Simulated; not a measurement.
# CO2 (CO2-III): the structure under pressure, part 2 of 4

The task, for CO2 (CO2-III): follow the structure under pressure.

DFT LDA, scalar-relativistic, plane waves, PAW. Earlier steps stand in the parts before.

## (3) Cell and atoms relaxed at 20 GPa

It takes the final geometry of step 2.

The input, input.yaml:

```yaml
crystal:
  lattice:
    - [2.2845844357, -2.1094507104, 0.0]
    - [2.2845844357, 2.1094507104, 0.0]
    - [0.0, 0.0, 5.8490135325]
  atoms:
    - { symbol: C, position: [0.0, 0.0, 0.0] }
    - { symbol: C, position: [0.5, 0.5, 0.5] }
    - { symbol: O, position: [0.7793635061, 0.2206364939, 0.1172030518] }
    - { symbol: O, position: [0.2206364939, 0.7793635061, 0.8827969482] }
    - { symbol: O, position: [0.7206364939, 0.2793635061, 0.6172030518] }
    - { symbol: O, position: [0.2793635061, 0.7206364939, 0.3827969482] }
scf:
  occupations: { method: fixed }
output:
  forces: true
  stress: true
  eigenvalues: true
hamiltonian:
  xc: lda
basis:
  ecutwfc: 600
kpoints:
  mp_grid: { grid: [6, 6, 5] }
relax:
  f_tol: 0.003
  max_steps: 60
  cell: { stress_tol: 0.03, p_target: 20 }
```

Run with:

```bash
$ dft run input.yaml --threads 3 --pin off --max-ram 8192MiB --backend cpu --events-out ev --progress --plain --runs-dir out
```

Standard output:

```text
Warning: RAYON_NUM_THREADS=3 ignored (pool sized by the plan → 3); use --threads N
Engine: dft, aarch64-unknown-linux-gnu
Pseudopotentials: kind: paw
Pseudopotential: C, paw, valence charge 4, recommended cutoff 420 eV (normal), C.paw
Pseudopotential: O, paw, valence charge 6, recommended cutoff 420 eV (normal), O.paw
Functional definition: SPW92
  exchange = slater_x
  correlation = pw_c
Crystal: 6 atoms, lattice volume = 56.375 Å³
Basis set: ecut = 600 eV, 1871 PW (Γ)
Bands: 22, of which v1, the nominal top of the filled ones, is band 16 counted from 1 (15 counted from 0)
Symmetry: 8 space group operations
Space group: Cmce (ITA 64), of the structure as read, at distance tolerance 3.8e-5 Å
k-points: 39 of 180
Non-local potential: C, projectors of the file, l = 0: 2, l = 1: 2, l = 2: 1
Non-local potential: O, projectors of the file, l = 0: 2, l = 1: 2, l = 2: 1
PAW form: soft (Blöchl's): semilocal exchange-correlation on the pseudo side does not see the compensation charge
PAW frozen core: C, regenerated for the run's functional, and the local potential with it (the file was generated under x = pbe(κ = 0.804, μ = 0.2195149727645171), c = pbe(β = 0.06672455060314922))
PAW frozen core: O, regenerated for the run's functional, and the local potential with it (the file was generated under x = pbe(κ = 0.804, μ = 0.2195149727645171), c = pbe(β = 0.06672455060314922))
PAW one-centre angular grid: C, 110 points (default); XC on 64 Gauss nodes
PAW one-centre angular grid: O, 110 points (default); XC on 64 Gauss nodes
Initial density: superposition of atomic densities (neutral atoms: chi_scale 0, normalization atom), corrected by the library's trained network
Initial wavefunctions: pseudopotential atomic-orbital guess
Functional: x = slater, c = lda
SCF iter   1: F=—  HF=-2703.714268 eV  |F-HF|=—  |Δ(HF+E_count)|=         —  Δρ=1.90e-2  dr2=1.49e-1  ethr=1.77e-3  ⟨swp⟩=4.1  Hψ=3574  notcnv=0  defer=99
preconditioner: auto → none  [insulator: Δε(μ)=5.437 eV  Ē_g=16.547 eV  n_scr=16 (ndim 8)  ℏωp=28.0 eV  f_vac=0.000  ε∞_Penn≈3.9]
SCF iter   2: F=—  HF=-2703.687743 eV  |F-HF|=—  |Δ(HF+E_count)|=   2.65e-2  Δρ=1.08e-2  dr2=4.61e-2  ethr=4.66e-4  ⟨swp⟩=2.0  Hψ=1810  notcnv=0  defer=141
SCF iter   3: F=—  HF=-2703.675260 eV  |F-HF|=—  |Δ(HF+E_count)|=   1.25e-2  Δρ=3.17e-3  dr2=2.22e-3  ethr=1.44e-4  ⟨swp⟩=2.0  Hψ=1426  notcnv=0  defer=151
SCF iter   4: F=—  HF=-2703.674854 eV  |F-HF|=—  |Δ(HF+E_count)|=   4.07e-4  Δρ=3.94e-4  dr2=5.42e-5  ethr=6.95e-6  ⟨swp⟩=2.5  Hψ=1192  notcnv=0  defer=156
SCF iter   5: F=—  HF=-2703.674847 eV  |F-HF|=—  |Δ(HF+E_count)|=   7.07e-6  Δρ=1.12e-4  dr2=1.89e-6  ethr=1.69e-7  ⟨swp⟩=2.1  Hψ=1321  notcnv=0  defer=60
SCF iter   6: F=—  HF=-2703.674847 eV  |F-HF|=—  |Δ(HF+E_count)|=   2.47e-7  Δρ=4.31e-5  dr2=3.81e-7  ethr=5.92e-9  ⟨swp⟩=2.0  Hψ=1411  notcnv=0  defer=60
SCF iter   7: F=-2703.674846 eV  HF=-2703.674846 eV  |F-HF|=1.19e-8  |Δ(HF+E_count)|=   1.22e-7  Δρ=9.32e-6  dr2=1.76e-8  ethr=3.13e-10  ⟨swp⟩=10.1  Hψ=4077  notcnv=0
SCF 1 converged in 7 iterations: F = -2703.674846 eV  dr2 = 1.76e-8
relax step   1: F+E_penalty+E_count = -2703.67484647 eV  Δ(F+E_penalty+E_count) = +0.000e0 eV  max|allowed force component| = 9.360e-4 eV/Å  Δτ_max = 0.0000 Å  P = +10.014 GPa  Ω = 56.375 Å³  (7 SCF iters, dr2 threshold 1.00e-7 eV, accepted)
Crystal: 6 atoms, lattice volume = 49.626 Å³
Basis set: ecut = 600 eV, 1647 PW (Γ)
Initial density: handed on by an earlier stage of this run
Initial wavefunctions: those handed on with the density
iter 1 solved again at ethr=3.51e-4 eV; its pass at ethr=3.10e-3 eV (dr2=1.12e-1 eV) is discarded
SCF iter   1: F=—  HF=-2703.070387 eV  |F-HF|=—  |Δ(HF+E_count)|=         —  Δρ=1.75e-2  dr2=1.07e-1  ethr=3.51e-4  ⟨swp⟩=1.9  Hψ=4394  notcnv=0  defer=98
preconditioner: auto → none  [insulator: Δε(μ)=5.020 eV  Ē_g=17.036 eV  n_scr=16 (ndim 8)  ℏωp=29.8 eV  f_vac=0.000  ε∞_Penn≈4.1]
SCF iter   2: F=—  HF=-2703.036224 eV  |F-HF|=—  |Δ(HF+E_count)|=   3.42e-2  Δρ=8.73e-3  dr2=1.55e-2  ethr=3.35e-4  ⟨swp⟩=2.0  Hψ=1489  notcnv=0  defer=149
SCF iter   3: F=—  HF=-2703.032357 eV  |F-HF|=—  |Δ(HF+E_count)|=   3.87e-3  Δρ=3.46e-3  dr2=3.45e-3  ethr=4.85e-5  ⟨swp⟩=2.0  Hψ=1486  notcnv=0  defer=152
SCF iter   4: F=—  HF=-2703.031528 eV  |F-HF|=—  |Δ(HF+E_count)|=   8.30e-4  Δρ=1.19e-3  dr2=2.33e-4  ethr=1.08e-5  ⟨swp⟩=2.1  Hψ=1310  notcnv=0  defer=156
SCF iter   5: F=—  HF=-2703.031487 eV  |F-HF|=—  |Δ(HF+E_count)|=   4.10e-5  Δρ=1.67e-4  dr2=3.95e-6  ethr=7.28e-7  ⟨swp⟩=2.7  Hψ=1240  notcnv=0  defer=62
SCF iter   6: F=-2703.031487 eV  HF=-2703.031487 eV  |F-HF|=4.30e-8  |Δ(HF+E_count)|=   2.38e-7  Δρ=1.66e-5  dr2=8.57e-8  ethr=1.87e-9  ⟨swp⟩=10.1  Hψ=4625  notcnv=0
SCF 2 converged in 6 iterations: F = -2703.031487 eV  dr2 = 8.57e-8
relax step   2: F+E_penalty+E_count = -2703.03148678 eV  Δ(F+E_penalty+E_count) = +6.434e-1 eV  max|allowed force component| = 1.085e-2 eV/Å  Δτ_max = 0.0418 Å  P = +22.062 GPa  Ω = 49.626 Å³  energy of the carried Pulay correction = +1.734e-3 eV  (6 SCF iters, dr2 threshold 6.00e-7 eV, accepted)
Crystal: 6 atoms, lattice volume = 50.634 Å³
Basis set: ecut = 600 eV, 1675 PW (Γ)
iter 1 solved again at ethr=1.17e-5 eV; its pass at ethr=3.10e-3 eV (dr2=3.75e-3 eV) is discarded
SCF iter   1: F=—  HF=-2703.163406 eV  |F-HF|=—  |Δ(HF+E_count)|=         —  Δρ=3.07e-3  dr2=3.51e-3  ethr=1.17e-5  ⟨swp⟩=2.0  Hψ=4213  notcnv=0  defer=133
preconditioner: auto → none  [insulator: Δε(μ)=5.011 eV  Ē_g=16.900 eV  n_scr=16 (ndim 8)  ℏωp=29.5 eV  f_vac=0.000  ε∞_Penn≈4.1]
SCF iter   2: F=—  HF=-2703.162316 eV  |F-HF|=—  |Δ(HF+E_count)|=   1.09e-3  Δρ=1.53e-3  dr2=5.17e-4  ethr=1.10e-5  ⟨swp⟩=2.0  Hψ=1483  notcnv=0  defer=155
SCF iter   3: F=—  HF=-2703.162185 eV  |F-HF|=—  |Δ(HF+E_count)|=   1.31e-4  Δρ=5.82e-4  dr2=1.02e-4  ethr=1.62e-6  ⟨swp⟩=2.0  Hψ=1482  notcnv=0  defer=155
SCF iter   4: F=—  HF=-2703.162164 eV  |F-HF|=—  |Δ(HF+E_count)|=   2.18e-5  Δρ=2.44e-4  dr2=1.54e-5  ethr=3.19e-7  ⟨swp⟩=2.0  Hψ=1232  notcnv=0  defer=154
SCF iter   5: F=-2703.162160 eV  HF=-2703.162160 eV  |F-HF|=2.10e-7  |Δ(HF+E_count)|=   3.53e-6  Δρ=5.09e-5  dr2=5.90e-7  ethr=1.87e-9  ⟨swp⟩=8.8  Hψ=4968  notcnv=0
SCF 3 converged in 5 iterations: F = -2703.162160 eV  dr2 = 5.90e-7
relax step   3: F+E_penalty+E_count = -2703.16215981 eV  Δ(F+E_penalty+E_count) = -1.307e-1 eV  max|allowed force component| = 8.580e-3 eV/Å  Δτ_max = 0.0065 Å  P = +19.596 GPa  Ω = 50.634 Å³  energy of the carried Pulay correction = +1.461e-3 eV  (5 SCF iters, dr2 threshold 6.00e-7 eV, accepted)
Crystal: 6 atoms, lattice volume = 50.479 Å³
iter 1 solved again at ethr=2.73e-7 eV; its pass at ethr=3.10e-3 eV (dr2=8.74e-5 eV) is discarded
SCF iter   1: F=—  HF=-2703.143244 eV  |F-HF|=—  |Δ(HF+E_count)|=         —  Δρ=4.62e-4  dr2=7.28e-5  ethr=2.73e-7  ⟨swp⟩=3.6  Hψ=4353  notcnv=0  defer=155
preconditioner: auto → none  [insulator: Δε(μ)=5.024 eV  Ē_g=16.922 eV  n_scr=16 (ndim 8)  ℏωp=29.6 eV  f_vac=0.000  ε∞_Penn≈4.1]
SCF iter   2: F=—  HF=-2703.143220 eV  |F-HF|=—  |Δ(HF+E_count)|=   2.38e-5  Δρ=2.14e-4  dr2=9.72e-6  ethr=2.28e-7  ⟨swp⟩=2.0  Hψ=1404  notcnv=0  defer=155
SCF iter   3: F=—  HF=-2703.143218 eV  |F-HF|=—  |Δ(HF+E_count)|=   2.25e-6  Δρ=9.09e-5  dr2=2.55e-6  ethr=3.04e-8  ⟨swp⟩=2.0  Hψ=1401  notcnv=0  defer=155
SCF iter   4: F=-2703.143217 eV  HF=-2703.143217 eV  |F-HF|=2.52e-8  |Δ(HF+E_count)|=   5.96e-7  Δρ=2.99e-5  dr2=1.07e-7  ethr=1.87e-9  ⟨swp⟩=7.1  Hψ=4754  notcnv=0
SCF 4 converged in 4 iterations: F = -2703.143217 eV  dr2 = 1.07e-7
relax step   4: F+E_penalty+E_count = -2703.14321717 eV  Δ(F+E_penalty+E_count) = +1.894e-2 eV  max|allowed force component| = 2.392e-3 eV/Å  Δτ_max = 0.0010 Å  P = +19.969 GPa  Ω = 50.479 Å³  energy of the carried Pulay correction = +1.502e-3 eV  (4 SCF iters, dr2 threshold 6.00e-7 eV, accepted)
Crystal: 6 atoms, lattice volume = 50.439 Å³
iter 1 solved again at ethr=6.43e-8 eV; its pass at ethr=3.10e-3 eV (dr2=2.06e-5 eV) is discarded
SCF iter   1: F=—  HF=-2703.138291 eV  |F-HF|=—  |Δ(HF+E_count)|=         —  Δρ=3.31e-4  dr2=2.19e-5  ethr=6.43e-8  ⟨swp⟩=3.0  Hψ=4300  notcnv=0  defer=156
preconditioner: auto → none  [insulator: Δε(μ)=5.029 eV  Ē_g=16.923 eV  n_scr=16 (ndim 8)  ℏωp=29.6 eV  f_vac=0.000  ε∞_Penn≈4.1]
SCF iter   2: F=—  HF=-2703.138286 eV  |F-HF|=—  |Δ(HF+E_count)|=   5.04e-6  Δρ=1.56e-4  dr2=3.59e-6  ethr=6.43e-8  ⟨swp⟩=2.2  Hψ=1417  notcnv=0  defer=156
SCF iter   3: F=—  HF=-2703.138285 eV  |F-HF|=—  |Δ(HF+E_count)|=   2.05e-7  Δρ=5.51e-5  dr2=1.03e-6  ethr=1.12e-8  ⟨swp⟩=2.3  Hψ=1444  notcnv=0  defer=156
SCF iter   4: F=—  HF=-2703.138285 eV  |F-HF|=—  |Δ(HF+E_count)|=   2.44e-7  Δρ=1.54e-5  dr2=5.11e-8  ethr=3.22e-9  ⟨swp⟩=2.0  Hψ=1403  notcnv=0  defer=156
SCF iter   5: F=-2703.138285 eV  HF=-2703.138285 eV  |F-HF|=1.16e-10  |Δ(HF+E_count)|=   8.72e-9  Δρ=2.82e-6  dr2=9.30e-10  ethr=1.09e-10  ⟨swp⟩=7.8  Hψ=3852  notcnv=0
SCF 5 converged in 5 iterations: F = -2703.138285 eV  dr2 = 9.30e-10
relax step   5: F+E_penalty+E_count = -2703.13828512 eV  Δ(F+E_penalty+E_count) = +4.932e-3 eV  max|allowed force component| = 2.262e-3 eV/Å  Δτ_max = 0.0006 Å  P = +20.069 GPa  Ω = 50.439 Å³  energy of the carried Pulay correction = +1.514e-3 eV  (5 SCF iters, dr2 threshold 3.47e-8 eV, accepted)
Crystal: 6 atoms, lattice volume = 50.460 Å³
iter 1 solved again at ethr=1.26e-7 eV; its pass at ethr=3.10e-3 eV (dr2=4.03e-5 eV) is discarded
SCF iter   1: F=—  HF=-2703.140964 eV  |F-HF|=—  |Δ(HF+E_count)|=         —  Δρ=4.82e-4  dr2=4.65e-5  ethr=1.26e-7  ⟨swp⟩=3.0  Hψ=4349  notcnv=0  defer=154
preconditioner: auto → none  [insulator: Δε(μ)=5.045 eV  Ē_g=16.919 eV  n_scr=16 (ndim 8)  ℏωp=29.6 eV  f_vac=0.000  ε∞_Penn≈4.1]
SCF iter   2: F=—  HF=-2703.140953 eV  |F-HF|=—  |Δ(HF+E_count)|=   1.13e-5  Δρ=2.22e-4  dr2=7.53e-6  ethr=1.26e-7  ⟨swp⟩=2.5  Hψ=1423  notcnv=0  defer=154
SCF iter   3: F=—  HF=-2703.140952 eV  |F-HF|=—  |Δ(HF+E_count)|=   3.03e-7  Δρ=9.28e-5  dr2=2.85e-6  ethr=2.35e-8  ⟨swp⟩=2.6  Hψ=1419  notcnv=0  defer=154
SCF iter   4: F=—  HF=-2703.140952 eV  |F-HF|=—  |Δ(HF+E_count)|=   6.92e-7  Δρ=2.29e-5  dr2=9.62e-8  ethr=8.91e-9  ⟨swp⟩=2.0  Hψ=1387  notcnv=0  defer=154
SCF iter   5: F=-2703.140952 eV  HF=-2703.140952 eV  |F-HF|=1.22e-10  |Δ(HF+E_count)|=   1.04e-8  Δρ=3.59e-6  dr2=1.47e-9  ethr=2.08e-10  ⟨swp⟩=8.0  Hψ=3885  notcnv=0
SCF 6 converged in 5 iterations: F = -2703.140952 eV  dr2 = 1.47e-9
relax step   6: F+E_penalty+E_count = -2703.14095175 eV  Δ(F+E_penalty+E_count) = -2.667e-3 eV  max|allowed force component| = 1.475e-3 eV/Å  Δτ_max = 0.0011 Å  P = +19.993 GPa  Ω = 50.460 Å³  energy of the carried Pulay correction = +1.508e-3 eV  (5 SCF iters, dr2 threshold 6.66e-8 eV, accepted)
Initial wavefunctions: pseudopotential atomic-orbital guess (no wavefunctions were taken with the density)
iter 1 solved again at ethr=3.64e-8 eV; its pass at ethr=3.10e-3 eV (dr2=1.17e-5 eV) is discarded
SCF iter   1: F=—  HF=-2703.139513 eV  |F-HF|=—  |Δ(HF+E_count)|=         —  Δρ=1.69e-4  dr2=1.01e-6  ethr=3.64e-8  ⟨swp⟩=4.1  Hψ=6203  notcnv=0  defer=145
preconditioner: auto → none  [insulator: Δε(μ)=5.046 eV  Ē_g=16.924 eV  n_scr=16 (ndim 8)  ℏωp=29.6 eV  f_vac=0.000  ε∞_Penn≈4.1]
SCF iter   2: F=—  HF=-2703.139515 eV  |F-HF|=—  |Δ(HF+E_count)|=   2.31e-6  Δρ=8.43e-5  dr2=2.51e-7  ethr=3.15e-9  ⟨swp⟩=1.5  Hψ=874  notcnv=0  defer=114
SCF iter   3: F=—  HF=-2703.139515 eV  |F-HF|=—  |Δ(HF+E_count)|=   3.61e-7  Δρ=1.37e-5  dr2=7.57e-8  ethr=7.85e-10  ⟨swp⟩=2.7  Hψ=1502  notcnv=0  defer=114
SCF iter   4: F=—  HF=-2703.139515 eV  |F-HF|=—  |Δ(HF+E_count)|=   2.06e-8  Δρ=1.26e-6  dr2=2.02e-10  ethr=2.37e-10  ⟨swp⟩=2.4  Hψ=1438  notcnv=0  defer=114
SCF iter   5: F=—  HF=-2703.139515 eV  |F-HF|=—  |Δ(HF+E_count)|=  1.61e-10  Δρ=3.32e-7  dr2=3.18e-11  ethr=1.00e-12  ⟨swp⟩=12.9  Hψ=5560  notcnv=0
SCF iter   6: F=-2703.139515 eV  HF=-2703.139515 eV  |F-HF|=9.09e-13  |Δ(HF+E_count)|=  8.64e-12  Δρ=8.10e-8  dr2=1.20e-12  ethr=1.00e-12  ⟨swp⟩=6.0  Hψ=3666  notcnv=0
SCF 7 converged in 6 iterations: F = -2703.139515 eV  dr2 = 1.20e-12
relax step   7: F+E_penalty+E_count = -2703.13951526 eV  Δ(F+E_penalty+E_count) = +1.436e-3 eV  max|allowed force component| = 6.007e-4 eV/Å  Δτ_max = 0.0000 Å  P = +19.999 GPa  Ω = 50.460 Å³  stress off target by 1.15e-2 GPa  SCF on the basis re-selected at this cell (its energy is not comparable with the rows above)  (6 SCF iters)
basis re-selected at this cell: Δ(F+E_penalty+E_count) = +1.436e-3 eV, ΔP = +0.006 GPa vs the last step (what re-selecting the basis moved, of the pressure what is left beyond the Pulay correction that the steps carried, after the strain that the cell walked since its last selection, with what the two solves' SCF thresholds leave and, on support functions, any second-order correction that the steps lacked; it is no measure of the basis error at this ecutwfc). The dense FFT grid was sized anew with the basis: this SCF ran on 24×24×48 points, the steps before it on 25×25×48, so part of this shift can come from that change (see relax.cell in the input reference). This SCF's stress stands 1.15e-2 GPa from its target on what of the cell is left free (relax.cell.stress_tol is 3.00e-2 GPa) and its largest allowed force component is 6.01e-4 eV/Å (relax.f_tol is 3.00e-3 eV/Å): within both
SCF converged after 6 iterations
Free energy (F): -2703.139515 eV
Harris-Foulkes:  -2703.139515 eV  (|F-HF|=9.09e-13)
Internal energy: -2703.139515 eV  (E = F + TS)
E sigma→0 (E₀):  -2703.139515 eV
Fermi energy:    3.644276 eV
--- Per-component energies (eV) ---
  E_band       = -148.516599
  E_kinetic    = 878.618492
  E_local      = -1692.960758  (includes V_loc(G=0)·N_el)
  E_nonlocal   = 263.545725
  E_hartree    = 525.926815
  E_xc         = -379.119303
  E_vxc        = -483.273298  (∫ρ·V_xc dr)
  E_paw        = -775.512785  (= ΣΔE_a)
  E_vpaw       = -166.302855  (= ΣTr[D̂ρ^β])
  E_aug_tail   = 0.002445  (compensation charges beyond the density's cutoff)
  E_ewald      = -1524.153497
  E_core_change = 0.513351  (= ΣΔE_core)
  E_smearing   = -0.000000  (= −TS)
  E_closure    = 0.000000  (closes the sum)
  Σ components = -2703.139515   (vs F -2703.139515, Δ=0.00e0)
--- Forces (eV/Å), atoms counted from 1 ---
  atom   1  C      0.00000000    -0.00000000     0.00000000
  atom   2  C     -0.00000000    -0.00000000    -0.00000000
  atom   3  O      0.00000000     0.00043023     0.00060065
  atom   4  O     -0.00000000    -0.00043023    -0.00060065
  atom   5  O     -0.00000000    -0.00043023     0.00060065
  atom   6  O      0.00000000     0.00043023    -0.00060065
  max |Σ_I F_I| component: 4.34e-19 eV/Å
--- Stress (GPa, compression-positive) ---
       19.991658       0.000000       0.000000
        0.000000      19.994815       0.000000
        0.000000       0.000000      20.011512
  P = ⅓ Tr σ = 19.9993 GPa (199.993 kbar)
--- Band table (eV; the first three rows and the last of 39) ---
  k-point 0: bands = ["-18.6750", "-17.8239", "-16.7535", "-16.2691", "-3.8861", "-2.3445", "-2.1950", "-1.2099", "0.1589", "0.4070", "0.4095", "0.5197", "1.1840", "1.1964", "2.0339", "2.2704", "8.6899", "9.8366", "10.2144", "11.1217", "12.5769", "14.4204"]
  k-point 1: bands = ["-18.6146", "-17.9444", "-16.6678", "-16.2944", "-3.7767", "-2.5775", "-2.0608", "-1.1249", "0.1794", "0.2111", "0.3515", "0.4542", "1.2866", "1.3212", "2.0207", "2.1708", "8.8330", "10.0355", "10.0601", "11.4695", "12.2937", "14.0493"]
  k-point 2: bands = ["-18.4436", "-18.1965", "-16.5071", "-16.3733", "-3.4700", "-3.0317", "-1.6946", "-1.2576", "0.0625", "0.1988", "0.2402", "0.3377", "1.5526", "1.6003", "1.8546", "1.9161", "9.2053", "9.6703", "10.6675", "11.5501", "12.2765", "13.2160"]
  k-point 38: bands = ["-17.2409", "-17.1351", "-16.8195", "-16.7910", "-3.9190", "-3.6559", "-3.6077", "-3.2100", "-1.6415", "-1.4007", "-0.8101", "-0.7928", "1.3631", "1.8983", "2.3417", "2.9888", "11.4396", "12.2732", "12.8546", "12.9603", "15.1562", "16.0640"]
--- Relaxed structure (6 steps of the walk, 6 accepted, 1 SCFs on fresh bases) ---
  F+E_penalty+E_count = -2703.13951526 eV   max|allowed force component| = 6.007e-4 eV/Å   (the final SCF, on the basis selected at the relaxed cell)
  cell:  # Å, volume = 50.4597 Å³
    - [2.179368870338119, -2.033165658121532, 0.0]
    - [2.179368870338119, 2.033165658121532, 0.0]
    - [0.0, 0.0, 5.693911822872801]
  atoms:
    - { symbol: C, position: [8.566228221879264e-21, -8.566228221879261e-21, 1.2357664148106833e-19] }
    - { symbol: C, position: [0.49999999999999994, 0.49999999999999994, 0.49999999999999994] }
    - { symbol: O, position: [0.7720418301537487, 0.22795816984625128, 0.12040919237473205] }
    - { symbol: O, position: [0.22795816984625128, 0.7720418301537487, 0.879590807625268] }
    - { symbol: O, position: [0.727958169846251, 0.27204183015374866, 0.6204091923747321] }
    - { symbol: O, position: [0.27204183015374866, 0.727958169846251, 0.3795908076252678] }
```

It took 11 s on 3 threads of Arm Neoverse V1, shared host; peak memory 0.38 GiB.

Relaxation path:

```csv
step,E - E(step 1) (eV/cell),largest force component (eV/Å),pressure (GPa),volume (Å³)
1,0.0000,0.0009,10.01,56.38
2,0.6434,0.0109,22.06,49.63
3,0.5127,0.0086,19.60,50.63
4,0.5316,0.0024,19.97,50.48
5,0.5366,0.0023,20.07,50.44
6,0.5339,0.0015,19.99,50.46
7,0.5353,0.0006,20.00,50.46
```

Step 1 is the start. Step 7 repeats the geometry before it on a plane-wave basis chosen anew for that cell, so its energy need not be comparable with the rows above.

Lengths and angles in the start's conventional setting:

«Before» is this run's own start.

|  | before | after | change |
| --- | --- | --- | --- |
| a (Å) | 4.569 | 4.359 | -4.6 % |
| b (Å) | 4.219 | 4.066 | -3.6 % |
| c (Å) | 5.849 | 5.694 | -2.7 % |
| volume (Å³/atom) | 9.40 | 8.41 | -10.5 % |
| shortest distance (Å) | 1.156 | 1.153 | -0.3 % |
| space group (0.01 Å) | Cmce | Cmce | same |

The run keeps the 8 symmetry operations of the start, so it could not have lowered the symmetry.

[end of part 2 of 4]
